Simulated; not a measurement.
# CaH2Pd: the cost of one run

Computed with an electronic-structure code (DFT PBEsol, scalar-relativistic, plane waves, PAW, unless a step's input says otherwise).

### Step 1. The starting structure

It takes space group P4/mmm (No. 123, tetragonal). Conventional cell: a = 3.731 Å, b = 3.731 Å, c = 3.452 Å, α = 90.00°, β = 90.00°, γ = 90.00°. Around Ca (site symmetry 4/mmm) lie 8 H at 2.54 Å. H (site symmetry mmm) has 2 Pd at 1.87 Å and 4 Ca at 2.54 Å as nearest neighbours. Pd (site symmetry 4/mmm) has 4 H at 1.87 Å as nearest neighbours.

As a file:

```xyz
4
Lattice="3.7306 0.0000 0.0000 0.0000 3.7306 0.0000 0.0000 0.0000 3.4524" Properties=species:S:1:pos:R:3 pbc="T T T"
Ca    1.8653    1.8653    1.7262
H     1.8653    0.0000    0.0000
H     0.0000    1.8653    3.4524
Pd    0.0000    0.0000    3.4524
```

The structure comes from the Materials Project (structure only).

### Step 2. A distortion of lower symmetry

Against the listed cell: strain xx, yy, zz, yz, xz, xy = +0.3, +0.6, -8.6, +0.0, -2.2, +0.0 %; atoms moved by 0.03 Å root mean square, at most 0.04 Å.

Input file input.yaml:

```yaml
crystal:
  lattice:
    - [3.7432942345, 0.0, -0.0835291939]
    - [0.0, 3.7513151263, 0.0]
    - [-0.0772989299, 0.0, 3.1570692033]
  atoms:
    - { symbol: Ca, position: [0.4948560759, 0.5, 0.50117323] }
    - { symbol: H, position: [0.507370864, 0.0, -0.0012994984] }
    - { symbol: H, position: [0.0069241061, 0.5, 0.0051059931] }
    - { symbol: Pd, position: [-0.0091510459, 0.0, -0.0049797247] }
basis:
  ecutwfc: 420
kpoints:
  mp_grid: { grid: [10, 10, 12] }
hamiltonian:
  xc: pbesol
scf:
  occupations: { method: gaussian, width: 0.1 }
output:
  forces: true
  stress: true
  eigenvalues: true
  populations: true
```

**Question.** How long does this run take on 1 thread of an x86-64 CPU, shared host, and how much memory does it need?

About 15 s, with a peak of 0.62 GiB.
